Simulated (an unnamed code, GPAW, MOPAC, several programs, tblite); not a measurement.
**Many methods on one cell: BiSCl (Janus 2H monolayer)**

BiSCl as a Janus 2H monolayer, relaxed with r2SCAN in the unnamed code, was computed with several methods. The sheet's in-plane cell has a = 3.916 Å, b = 3.916 Å (γ = 120.0°), and its outermost atoms lie 3.44 Å apart along the normal. Around Bi lie 3 S at 2.73 Å and 3 Cl at 2.96 Å; around S lie 3 Bi at 2.73 Å; around Cl lie 3 Bi at 2.96 Å. (Calculated; spin-unpolarised; the phase may be known or hypothetical.)

```cif
data_structure
_symmetry_space_group_name_H-M 'P 1'
_symmetry_Int_Tables_number 1
_cell_length_a 3.9162
_cell_length_b 3.9162
_cell_length_c 30.2708
_cell_angle_alpha 90.000
_cell_angle_beta 90.000
_cell_angle_gamma 120.000
_cell_volume 402.05
loop_
_atom_site_label
_atom_site_type_symbol
_atom_site_fract_x
_atom_site_fract_y
_atom_site_fract_z
_atom_site_occupancy
Bi1 Bi 0.33333 0.66667 0.30147 1
S1 S 0.66667 0.33333 0.35214 1
Cl1 Cl 0.66667 0.33333 0.23834 1
```
Two periodic directions, a and b.

Gaps and times are for a single point on this cell. Times are rough, from shared hosts (Arm Neoverse V1), and each method has its own mesh and cell size. PM6 (MOPAC), PM7 (MOPAC), GFN1-xTB (tblite), GFN2-xTB (tblite) treat a cluster of cells at its zone centre, which samples few k points: where these miss a band edge, the gap comes out too large for that reason alone. Gaps from k meshes are read at a limited set of points (mesh, symmetry points, PBE's band edges), so each method's own least gap may be somewhat smaller. xTB and the PM methods were fitted mostly to molecules, and can miss a solid's gap by electronvolts. Minimal bases can be far off for gaps. GLLB-SC's gap includes the derivative discontinuity. d marks a direct gap, i an indirect one (no mark: not told apart).

```
                              method              kind  gap (eV)  atoms computed  processor time
                   GFN1-xTB (tblite)     tight binding      3.14              27               -
                   GFN2-xTB (tblite)     tight binding      2.80              27               -
                         PM6 (MOPAC)    semi-empirical      4.10              27               -
                         PM7 (MOPAC)    semi-empirical      4.85              27               -
              PBE/single zeta (GPAW)       small basis    2.30 i               3               -
light PBE (260 eV and a coarse mesh)  light plane-wave    2.30 i               3           5.7 s
                                 PBE         semilocal    2.29 i               3            25 s
                              r2SCAN         semilocal    2.54 i               3            60 s
                      GLLB-SC (GPAW)   model potential      3.83               3               -
```

Against r2SCAN (2.54 eV) and with closed or daggered gaps left aside, the nearest gap at the points sampled is that of light PBE (260 eV and a coarse mesh) (-0.24 eV) and the farthest that of PM7 (MOPAC) (+2.31 eV). r2SCAN is only a yardstick of convenience: semilocal gaps usually lie below measured ones, which GLLB-SC and hybrids aim to mend.

Spin-orbit coupling is left out; in compounds of Pb, Bi, Tl or Hg it can lower a gap by up to about 1 eV, split its edges or invert the bands.
